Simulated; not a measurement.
# Rb2Ge5: a trial structure relaxed, part 4 of 4

The task: take a trial cell of Rb2Ge5 to zero force and stress.

DFT PBE, scalar-relativistic, plane waves, PAW. The steps go on from the part before.

## Step 5: Variant: mp_grid.grid [4, 4, 3]

The input, input.yaml:

```yaml
crystal:
  lattice:
    - [5.9614779276, 0.0, 0.0]
    - [-2.9807389638, 5.1627913294, 0.0]
    - [0.0, 0.0, 6.2937605131]
  atoms:
    - { symbol: Rb, position: [0.3333333333, 0.6666666667, 0.5] }
    - { symbol: Rb, position: [0.6666666667, 0.3333333333, 0.5] }
    - { symbol: Ge, position: [0.5, 0.0, 0.0] }
    - { symbol: Ge, position: [0.0, 0.5, 0.0] }
    - { symbol: Ge, position: [0.5, 0.5, 0.0] }
    - { symbol: Ge, position: [0.0, 0.0, 0.0] }
    - { symbol: Ge, position: [0.0, 0.0, 0.5] }
basis:
  ecutwfc: 420
kpoints:
  mp_grid: { grid: [4, 4, 3] }
hamiltonian:
  xc: pbe
scf:
  occupations: { method: gaussian, width: 0.1 }
output:
  forces: true
  eigenvalues: true
  stress: true
relax:
  adjacent_minimum: "off"
  f_tol: 0.01
  max_steps: 80
  cell: { stress_tol: 0.05 }
```

Started as:

```console
$ dft run input.yaml --threads 1 --pin off --max-ram 2048MiB --backend cpu --events-out ev --progress --plain --runs-dir out
```

The program printed:

```text
Warning: RAYON_NUM_THREADS=1 ignored (pool sized by the plan → 1); use --threads N
The last accepted step is kept in <dir> (removed where the run ends without a failure and the disk answers)
Engine: dft, x86_64-unknown-linux-gnu
Pseudopotentials: kind: paw
Pseudopotential: Rb, paw, valence charge 9, recommended cutoff 420 eV (normal), Rb.paw
Pseudopotential: Ge, paw, valence charge 14, recommended cutoff 420 eV (normal), Ge.paw
Functional definition: PBE
  parameter kappa = 0.804
  parameter beta = 0.06672455060314922
  exchange = pbe_x(kappa = kappa, mu = beta*pi^2/3)
  correlation = pbe_c(beta = beta)
Crystal: 7 atoms, lattice volume = 193.709 Å³
Basis set: ecut = 420 eV, 3825 PW (Γ), exchange–correlation on 80×80×90 points (8 copies of the dense FFT grid, shifted against one another)
Bands: 53, of which v1, the nominal top of the filled ones, is band 44 counted from 1 (43 counted from 0)
Symmetry: 24 space group operations
Space group: P6/mmm (ITA 191), of the structure as read, at distance tolerance 5.8e-5 Å
k-points: 8 of 48
Non-local potential: Rb, projectors of the file, l = 0: 3, l = 1: 2, l = 2: 2
Non-local potential: Ge, projectors of the file, l = 0: 2, l = 1: 2, l = 2: 3, l = 3: 1
PAW form: soft (Blöchl's): semilocal exchange-correlation on the pseudo side does not see the compensation charge
PAW one-centre angular grid: Rb, 110 points (default); XC on 64 Gauss nodes
PAW one-centre angular grid: Ge, 590 points (default); XC on 64 Gauss nodes
Initial density: superposition of atomic densities (neutral atoms: chi_scale 0, normalization atom), corrected by the library's trained network
Initial wavefunctions: pseudopotential atomic-orbital guess
Functional: x = pbe(κ = 0.804, μ = 0.2195149727645171), c = pbe(β = 0.06672455060314922)
SCF iter   1: F=—  HF=-28006.303458 eV  |F-HF|=—  |Δ(HF+E_count)|=         —  Δρ=2.53e-3  dr2=3.40e-2  ethr=1.77e-3  ⟨swp⟩=8.1  Hψ=1581  notcnv=0  defer=1
preconditioner: auto → Kerker (q_TF=auto, 2.392 Å⁻¹)  [metal: Δε(μ)=0.064 eV  Ē_g=9.310 eV  σ=0.100 eV  W_gap=0.34  n_scr=52 (ndim 8)  ℏωp=15.6 eV  f_vac=0.000  D(μ)=8.63/eV (n_scr^D=70)]
SCF iter   2: F=—  HF=-28006.296563 eV  |F-HF|=—  |Δ(HF+E_count)|=   6.90e-3  Δρ=1.50e-3  dr2=1.01e-2  ethr=3.86e-5  ⟨swp⟩=2.0  Hψ=573  notcnv=0  defer=1
SCF iter   3: F=—  HF=-28006.295467 eV  |F-HF|=—  |Δ(HF+E_count)|=   1.10e-3  Δρ=4.64e-4  dr2=9.77e-4  ethr=1.15e-5  ⟨swp⟩=2.0  Hψ=561  notcnv=0  defer=1
SCF iter   4: F=—  HF=-28006.295283 eV  |F-HF|=—  |Δ(HF+E_count)|=   1.84e-4  Δρ=2.06e-4  dr2=1.04e-4  ethr=1.11e-6  ⟨swp⟩=2.0  Hψ=726  notcnv=0  defer=1
SCF iter   5: F=—  HF=-28006.295302 eV  |F-HF|=—  |Δ(HF+E_count)|=   1.90e-5  Δρ=8.51e-5  dr2=1.95e-5  ethr=1.18e-7  ⟨swp⟩=2.0  Hψ=588  notcnv=0  defer=1
SCF iter   6: F=—  HF=-28006.295189 eV  |F-HF|=—  |Δ(HF+E_count)|=   1.14e-4  Δρ=3.25e-5  dr2=3.62e-6  ethr=2.21e-8  ⟨swp⟩=2.6  Hψ=780  notcnv=0  defer=1
SCF iter   7: F=—  HF=-28006.295188 eV  |F-HF|=—  |Δ(HF+E_count)|=   2.64e-7  Δρ=1.83e-5  dr2=1.15e-6  ethr=4.11e-9  ⟨swp⟩=2.1  Hψ=747  notcnv=0  defer=1
SCF iter   8: F=—  HF=-28006.295188 eV  |F-HF|=—  |Δ(HF+E_count)|=   5.57e-8  Δρ=6.63e-6  dr2=1.48e-7  ethr=1.31e-9  ⟨swp⟩=2.0  Hψ=728  notcnv=0  defer=1
SCF iter   9: F=-28006.295188 eV  HF=-28006.295188 eV  |F-HF|=1.83e-8  |Δ(HF+E_count)|=   8.95e-9  Δρ=1.99e-6  dr2=2.65e-8  ethr=1.14e-10  ⟨swp⟩=9.2  Hψ=1503  notcnv=0
SCF 1 converged in 9 iterations: F = -28006.295188 eV  dr2 = 2.65e-8
relax step   1: F+E_penalty+E_count = -28006.29518840 eV  Δ(F+E_penalty+E_count) = +0.000e0 eV  max|allowed force component| = 1.850e-16 eV/Å  Δτ_max = 0.0000 Å  P = -0.097 GPa  Ω = 193.709 Å³  (9 SCF iters, dr2 threshold 1.00e-7 eV, accepted)
Crystal: 7 atoms, lattice volume = 193.175 Å³
Basis set: ecut = 420 eV, 3801 PW (Γ), exchange–correlation on 80×80×90 points (8 copies of the dense FFT grid, shifted against one another)
Initial density: handed on by an earlier stage of this run
Initial wavefunctions: those handed on with the density
iter 1 solved again at ethr=4.90e-7 eV; its pass at ethr=3.10e-3 eV (dr2=4.31e-4 eV) is discarded
SCF iter   1: F=—  HF=-28006.296030 eV  |F-HF|=—  |Δ(HF+E_count)|=         —  Δρ=2.28e-4  dr2=4.59e-4  ethr=4.90e-7  ⟨swp⟩=3.0  Hψ=1824  notcnv=0
preconditioner: auto → Kerker (q_TF=auto, 2.393 Å⁻¹)  [metal: Δε(μ)=0.035 eV  Ē_g=9.315 eV  σ=0.100 eV  W_gap=0.20  n_scr=52 (ndim 8)  ℏωp=15.6 eV  f_vac=0.000  D(μ)=8.73/eV (n_scr^D=70)]
SCF iter   2: F=—  HF=-28006.295985 eV  |F-HF|=—  |Δ(HF+E_count)|=   4.47e-5  Δρ=7.97e-5  dr2=3.34e-5  ethr=4.90e-7  ⟨swp⟩=1.6  Hψ=431  notcnv=0
SCF iter   3: F=—  HF=-28006.295874 eV  |F-HF|=—  |Δ(HF+E_count)|=   1.10e-4  Δρ=4.54e-5  dr2=1.07e-5  ethr=3.80e-8  ⟨swp⟩=2.0  Hψ=509  notcnv=0
SCF iter   4: F=—  HF=-28006.295872 eV  |F-HF|=—  |Δ(HF+E_count)|=   1.93e-6  Δρ=2.06e-5  dr2=2.04e-6  ethr=1.22e-8  ⟨swp⟩=2.0  Hψ=601  notcnv=0
SCF iter   5: F=—  HF=-28006.295872 eV  |F-HF|=—  |Δ(HF+E_count)|=   4.84e-7  Δρ=8.34e-6  dr2=1.83e-7  ethr=2.32e-9  ⟨swp⟩=2.0  Hψ=748  notcnv=0
SCF iter   6: F=-28006.295872 eV  HF=-28006.295872 eV  |F-HF|=6.40e-8  |Δ(HF+E_count)|=   4.68e-8  Δρ=4.12e-6  dr2=3.75e-8  ethr=1.82e-10  ⟨swp⟩=4.1  Hψ=1399  notcnv=0
SCF 2 converged in 6 iterations: F = -28006.295872 eV  dr2 = 3.75e-8
relax step   2: F+E_penalty+E_count = -28006.29587197 eV  Δ(F+E_penalty+E_count) = -6.836e-4 eV  max|allowed force component| = 1.639e-16 eV/Å  Δτ_max = 0.0000 Å  P = -0.039 GPa  Ω = 193.175 Å³  energy of the carried Pulay correction = +4.847e-5 eV  (6 SCF iters, dr2 threshold 1.61e-7 eV, accepted)
Crystal: 7 atoms, lattice volume = 192.739 Å³
Basis set: ecut = 420 eV, 3777 PW (Γ), exchange–correlation on 80×80×90 points (8 copies of the dense FFT grid, shifted against one another)
iter 1 solved again at ethr=1.74e-6 eV; its pass at ethr=3.10e-3 eV (dr2=1.53e-3 eV) is discarded
SCF iter   1: F=—  HF=-28006.296425 eV  |F-HF|=—  |Δ(HF+E_count)|=         —  Δρ=3.91e-4  dr2=1.59e-3  ethr=1.74e-6  ⟨swp⟩=2.2  Hψ=1782  notcnv=0
preconditioner: auto → Kerker (q_TF=auto, 2.394 Å⁻¹)  [metal: Δε(μ)=0.026 eV  Ē_g=9.315 eV  σ=0.100 eV  W_gap=0.14  n_scr=52 (ndim 8)  ℏωp=15.6 eV  f_vac=0.000  D(μ)=8.76/eV (n_scr^D=70)]
SCF iter   2: F=—  HF=-28006.296280 eV  |F-HF|=—  |Δ(HF+E_count)|=   1.45e-4  Δρ=1.00e-4  dr2=5.23e-5  ethr=1.74e-6  ⟨swp⟩=1.5  Hψ=431  notcnv=0
SCF iter   3: F=—  HF=-28006.296135 eV  |F-HF|=—  |Δ(HF+E_count)|=   1.45e-4  Δρ=6.10e-5  dr2=1.64e-5  ethr=5.94e-8  ⟨swp⟩=2.4  Hψ=696  notcnv=0
SCF iter   4: F=—  HF=-28006.296175 eV  |F-HF|=—  |Δ(HF+E_count)|=   4.05e-5  Δρ=2.97e-5  dr2=3.34e-6  ethr=1.86e-8  ⟨swp⟩=2.0  Hψ=565  notcnv=0
SCF iter   5: F=—  HF=-28006.296175 eV  |F-HF|=—  |Δ(HF+E_count)|=   2.34e-7  Δρ=9.28e-6  dr2=1.84e-7  ethr=3.80e-9  ⟨swp⟩=2.9  Hψ=784  notcnv=0
SCF iter   6: F=—  HF=-28006.296175 eV  |F-HF|=—  |Δ(HF+E_count)|=   1.13e-7  Δρ=4.21e-6  dr2=4.07e-8  ethr=5.14e-11  ⟨swp⟩=4.9  Hψ=1621  notcnv=0
SCF iter   7: F=-28006.296175 eV  HF=-28006.296175 eV  |F-HF|=5.17e-9  |Δ(HF+E_count)|=   2.57e-8  Δρ=1.42e-6  dr2=9.12e-9  ethr=4.62e-11  ⟨swp⟩=4.0  Hψ=1303  notcnv=0
SCF 3 converged in 7 iterations: F = -28006.296175 eV  dr2 = 9.12e-9
relax step   3: F+E_penalty+E_count = -28006.29617517 eV  Δ(F+E_penalty+E_count) = -3.032e-4 eV  max|allowed force component| = 3.119e-16 eV/Å  Δτ_max = 0.0000 Å  P = +0.001 GPa  Ω = 192.739 Å³  energy of the carried Pulay correction = +8.658e-5 eV  (7 SCF iters, dr2 threshold 4.52e-8 eV, accepted)
Initial wavefunctions: pseudopotential atomic-orbital guess (no wavefunctions were taken with the density)
iter 1 solved again at ethr=3.65e-7 eV; its pass at ethr=3.10e-3 eV (dr2=3.21e-4 eV) is discarded
SCF iter   1: F=—  HF=-28006.296193 eV  |F-HF|=—  |Δ(HF+E_count)|=         —  Δρ=3.61e-6  dr2=1.50e-8  ethr=3.65e-7  ⟨swp⟩=3.0  Hψ=2586  notcnv=0
eigensolver tolerance schedule: the retry pair's looser diagonalisation over-reported the residual by 21381.38 of it (diagonalisation noise at an unbounded share of the residual, at the tolerance the schedule requests for it); recorded, not acted on — ethr = c·dr2/N_el stays at c = 1.0e-1
preconditioner: auto → Kerker (q_TF=auto, 2.394 Å⁻¹)  [metal: Δε(μ)=0.035 eV  Ē_g=9.315 eV  σ=0.100 eV  W_gap=0.19  n_scr=52 (ndim 8)  ℏωp=15.6 eV  f_vac=0.000  D(μ)=8.71/eV (n_scr^D=70)]
SCF iter   2: F=—  HF=-28006.296080 eV  |F-HF|=—  |Δ(HF+E_count)|=   1.13e-4  Δρ=2.74e-6  dr2=7.79e-9  ethr=1.70e-11  ⟨swp⟩=4.0  Hψ=1246  notcnv=0
SCF iter   3: F=—  HF=-28006.296080 eV  |F-HF|=—  |Δ(HF+E_count)|=   3.87e-9  Δρ=1.43e-6  dr2=2.72e-9  ethr=8.85e-12  ⟨swp⟩=2.0  Hψ=711  notcnv=0
SCF iter   4: F=—  HF=-28006.296080 eV  |F-HF|=—  |Δ(HF+E_count)|=   1.56e-9  Δρ=6.08e-7  dr2=7.51e-10  ethr=3.09e-12  ⟨swp⟩=2.0  Hψ=575  notcnv=0
SCF iter   5: F=—  HF=-28006.296080 eV  |F-HF|=—  |Δ(HF+E_count)|=  3.42e-10  Δρ=2.46e-7  dr2=1.88e-10  ethr=1.00e-12  ⟨swp⟩=2.0  Hψ=600  notcnv=0
SCF iter   6: F=—  HF=-28006.296080 eV  |F-HF|=—  |Δ(HF+E_count)|=  4.00e-11  Δρ=1.33e-7  dr2=7.60e-11  ethr=1.00e-12  ⟨swp⟩=5.2  Hψ=1630  notcnv=0
SCF iter   7: F=-28006.296080 eV  HF=-28006.296080 eV  |F-HF|=7.28e-12  |Δ(HF+E_count)|=  1.09e-11  Δρ=4.68e-8  dr2=6.63e-12  ethr=1.00e-12  ⟨swp⟩=4.0  Hψ=1526  notcnv=0
SCF 4 converged in 7 iterations: F = -28006.296080 eV  dr2 = 6.63e-12
relax step   4: F+E_penalty+E_count = -28006.29608015 eV  Δ(F+E_penalty+E_count) = +9.501e-5 eV  max|allowed force component| = 2.194e-16 eV/Å  Δτ_max = 0.0000 Å  P = +0.001 GPa  Ω = 192.739 Å³  stress off target by 5.12e-3 GPa  SCF on the basis re-selected at this cell (its energy is not comparable with the rows above)  (7 SCF iters)
basis re-selected at this cell: Δ(F+E_penalty+E_count) = +9.501e-5 eV, ΔP = +0.000 GPa vs the last step (what re-selecting the basis moved, of the pressure what is left beyond the Pulay correction that the steps carried, after the strain that the cell walked since its last selection, with what the two solves' SCF thresholds leave and, on support functions, any second-order correction that the steps lacked; it is no measure of the basis error at this ecutwfc). This SCF's stress stands 5.12e-3 GPa from its target on what of the cell is left free (relax.cell.stress_tol is 5.00e-2 GPa) and its largest allowed force component is 2.19e-16 eV/Å (relax.f_tol is 1.00e-2 eV/Å): within both
SCF converged after 7 iterations
Free energy (F): -28006.296080 eV
Harris-Foulkes:  -28006.296080 eV  (|F-HF|=7.28e-12)
Internal energy: -28006.252530 eV  (E = F + TS)
E sigma→0 (E₀):  -28006.274305 eV
Entropy (-TS):   -0.043551 eV (-6.222 meV/atom)
Fermi energy:    7.392353 eV
--- Per-component energies (eV) ---
  E_band       = -930.697333
  E_kinetic    = 932.772432
  E_local      = -13910.314877  (includes V_loc(G=0)·N_el)
  E_nonlocal   = 2420.271651
  E_hartree    = 5910.313231
  E_xc         = -635.523535
  E_vxc        = -591.425045  (∫ρ·V_xc dr)
  E_paw        = -15315.719347  (= ΣΔE_a)
  E_vpaw       = -1602.629477  (= ΣTr[D̂ρ^β])
  E_aug_tail   = 0.001614  (compensation charges beyond the density's cutoff)
  E_ewald      = -7408.053699
  E_smearing   = -0.043551  (= −TS)
  E_closure    = -0.000000  (closes the sum)
  Σ components = -28006.296080   (vs F -28006.296080, Δ=0.00e0)
--- Forces (eV/Å), atoms counted from 1 ---
  atom   1  Rb    -0.00000000     0.00000000     0.00000000
  atom   2  Rb     0.00000000    -0.00000000     0.00000000
  atom   3  Ge    -0.00000000    -0.00000000     0.00000000
  atom   4  Ge    -0.00000000    -0.00000000     0.00000000
  atom   5  Ge     0.00000000    -0.00000000     0.00000000
  atom   6  Ge    -0.00000000     0.00000000     0.00000000
  atom   7  Ge    -0.00000000     0.00000000     0.00000000
  max |Σ_I F_I| component: 3.70e-17 eV/Å
--- Stress (GPa, compression-positive) ---
       -0.000329      -0.000000      -0.000000
       -0.000000      -0.000329      -0.000000
       -0.000000      -0.000000       0.005124
  P = ⅓ Tr σ = 0.0015 GPa (0.015 kbar)
--- Band table (eV; the first three rows and the last of 8) ---
  k-point 0: bands = ["-20.1678", "-19.9603", "-17.4050", "-17.4050", "-17.3945", "-17.3729", "-17.3603", "-17.3603", "-17.3590", "-17.3590", "-17.3475", "-17.3239", "-17.3239", "-17.3193", "-17.3136", "-17.3065", "-17.3065", "-17.3058", "-17.3058", "-17.2732", "-17.2732", "-17.2654", "-17.0396", "-17.0168", "-17.0168", "-16.9643", "-16.9643", "-4.7296", "-4.7296", "-4.4084", "-4.0523", "-3.9221", "-3.9221", "-3.5437", "-0.3853", "0.9741", "0.9741", "1.4244", "3.4403", "3.5559", "3.5559", "4.3100", "7.3723", "7.3723", "7.4069", "7.6995", "7.6995", "10.4630", "10.9398", "10.9398", "12.1306", "12.1306", "12.1482"]
  k-point 1: bands = ["-20.1674", "-19.9604", "-17.4050", "-17.4050", "-17.3939", "-17.3730", "-17.3601", "-17.3601", "-17.3590", "-17.3590", "-17.3470", "-17.3239", "-17.3239", "-17.3193", "-17.3125", "-17.3065", "-17.3065", "-17.3058", "-17.3058", "-17.2732", "-17.2732", "-17.2654", "-17.0416", "-17.0171", "-17.0171", "-16.9643", "-16.9643", "-4.7233", "-4.7233", "-4.6753", "-4.0740", "-3.9200", "-3.9200", "-3.1068", "-0.4023", "0.9049", "0.9049", "0.9955", "3.5887", "3.5887", "3.6331", "4.8747", "7.0088", "7.0088", "7.4151", "8.1707", "8.1707", "10.1340", "11.4839", "11.5327", "11.9930", "11.9930", "12.1653"]
  k-point 2: bands = ["-20.1418", "-19.9874", "-17.3993", "-17.3908", "-17.3824", "-17.3675", "-17.3575", "-17.3565", "-17.3550", "-17.3464", "-17.3430", "-17.3279", "-17.3244", "-17.3218", "-17.3205", "-17.3148", "-17.3125", "-17.3101", "-17.3077", "-17.2860", "-17.2826", "-17.2744", "-17.0398", "-17.0169", "-17.0168", "-16.9643", "-16.9640", "-4.7909", "-4.6914", "-4.3625", "-4.0979", "-4.0535", "-3.8509", "-3.1560", "-0.7266", "-0.0208", "0.6845", "1.1454", "4.4325", "4.4510", "4.4632", "5.5413", "6.8098", "7.0312", "7.4971", "7.5167", "7.6233", "9.9591", "9.9726", "11.6006", "11.7365", "11.8899", "12.1017"]
  k-point 7: bands = ["-20.0994", "-20.0306", "-17.3859", "-17.3809", "-17.3610", "-17.3589", "-17.3526", "-17.3520", "-17.3484", "-17.3401", "-17.3361", "-17.3345", "-17.3293", "-17.3258", "-17.3219", "-17.3204", "-17.3184", "-17.3161", "-17.3100", "-17.3082", "-17.2904", "-17.2881", "-17.0420", "-17.0171", "-17.0171", "-16.9641", "-16.9638", "-4.9147", "-4.5081", "-4.4181", "-4.2323", "-4.1869", "-3.7591", "-2.2825", "-1.1427", "-1.0035", "0.0020", "1.6473", "4.6626", "5.2959", "6.2555", "6.3072", "6.8221", "7.4182", "7.4428", "7.8227", "7.8232", "8.5301", "9.9208", "10.6654", "10.6735", "10.7571", "11.1997"]
--- Relaxed structure (3 steps of the walk, 3 accepted, 1 SCFs on fresh bases) ---
  F+E_penalty+E_count = -28006.29608015 eV   max|allowed force component| = 2.194e-16 eV/Å   (the final SCF, on the basis selected at the relaxed cell)
  cell:  # Å, volume = 192.7391 Å³
    - [5.964448165549995, 0.0, 0.0]
    - [-2.9822240827749975, 5.16536363092179, 0.0]
    - [0.0, 0.0, 6.256027611325564]
  atoms:
    - { symbol: Rb, position: [0.3333333333333333, 0.6666666666666667, 0.49999999999999994] }
    - { symbol: Rb, position: [0.6666666666666666, 0.3333333333333333, 0.49999999999999994] }
    - { symbol: Ge, position: [0.49999999999999994, -7.194351325073586e-35, 0.0] }
    - { symbol: Ge, position: [2.7755575615628914e-17, 0.5, 0.0] }
    - { symbol: Ge, position: [0.5, 0.5, 0.0] }
    - { symbol: Ge, position: [1.8840445830803103e-34, 1.0835936563691085e-34, 0.0] }
    - { symbol: Ge, position: [1.0453016376229346e-34, 1.0214202498561269e-34, 0.49999999999999994] }
```

Wall time 12 s (1 thread of Intel Xeon 6975P-C (Granite Rapids), shared host); peak memory 0.5 GiB.

```csv
run,ending,energy change,pressure (GPa),gap (eV),force (eV/Å),cycles,time
step 4,converged,0,0.0,0.00,0.00,-,57 s
variant,converged,+25.3 meV/atom,0.0,0.00,0.00,-,12 s
```

Changing the k-point mesh moves the energy by +25.3 meV/atom, and the final volume goes from 192.53 to 192.74 Å³. Sampling errors of the energy have no fixed sign. Cost: 12 s against 57 s. The variant is not converged in its settings.

## Step 6: What came out

The summary covers parts 1 to 4. Changes of volume or cell count from the first structure of part 1.

| quantity | value |
| --- | --- |
| symmetry at the end (tolerance 0.05 Å) | space group P6/mmm (No. 191) |
| conventional cell | a = 5.954 Å, b = 5.954 Å, c = 6.272 Å, α = 90.00°, β = 90.00°, γ = 120.00° |
| volume | 27.50 Å³/atom |
| energy over the elements | +0.45 eV/atom |
| gap on the mesh | none (metal) |

What this shows: The space group P6/mmm (No. 191) is kept, and the volume per atom grows by 6.8 % from the first guess. The formation energy is positive, so the separate elements lie lower. No finished test with a distortion of lower symmetry is shown, so the end may be a saddle point.
